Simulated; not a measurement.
# ZnSb: the cost of one run

Method: DFT PBE, scalar-relativistic, plane waves, PAW.

**1. The system as given**

Symmetry: P4/mmm, No. 123, tetragonal system. Conventional cell: a = 3.432 Å, b = 3.432 Å, c = 4.173 Å, α = 90.00°, β = 90.00°, γ = 90.00°. Around Mg (site symmetry 4/mmm) lie 8 Sb at 3.20 Å and 4 Mg at 3.43 Å. Around Sb (site symmetry 4/mmm) lie 8 Mg at 3.20 Å and 4 Sb at 3.43 Å.

As a file:

```cif
data_structure
_symmetry_space_group_name_H-M 'P 1'
_symmetry_Int_Tables_number 1
_cell_length_a 3.4316
_cell_length_b 3.4316
_cell_length_c 4.1728
_cell_angle_alpha 90.000
_cell_angle_beta 90.000
_cell_angle_gamma 90.000
_cell_volume 49.14
loop_
_atom_site_label
_atom_site_type_symbol
_atom_site_fract_x
_atom_site_fract_y
_atom_site_fract_z
_atom_site_occupancy
Mg1 Mg 0.00000 0.00000 0.00000 1
Sb1 Sb 0.50000 0.50000 0.50000 1
```

The structure comes from the Materials Project (structure only).

**2. Substitution of an element, cell strained: Mg → Zn, first probe**

What differs from the listed cell: Zn takes all sites of Mg, and lengths are scaled by 0.959 as a first guess of the size; strain xx, yy, zz, yz, xz, xy = -3.6, -3.6, +5.4, +0.0, +0.0, +0.0 %.

File input.yaml:

```yaml
crystal:
  lattice:
    - [3.1745165948, 0.0, 0.0]
    - [0.0, 3.1745165948, 0.0]
    - [0.0, 0.0, 4.2204749775]
  atoms:
    - { symbol: Zn, position: [0.0, 0.0, 0.0] }
    - { symbol: Sb, position: [0.5, 0.5, 0.5] }
basis:
  ecutwfc: 420
kpoints:
  mp_grid: { grid: [6, 6, 4] }
hamiltonian:
  xc: pbe
scf:
  occupations: { method: gaussian, width: 0.1 }
output:
  forces: true
  stress: true
  eigenvalues: true
```

Run with:

```sh
$ dft run input.yaml --threads 1 --pin off --max-ram 1331MiB --backend cpu --events-out ev --progress --plain --runs-dir out
```

What time and memory should one allow on 1 thread of an x86-64 CPU, shared host?

About 2.4 s, with a peak of 0.33 GiB.
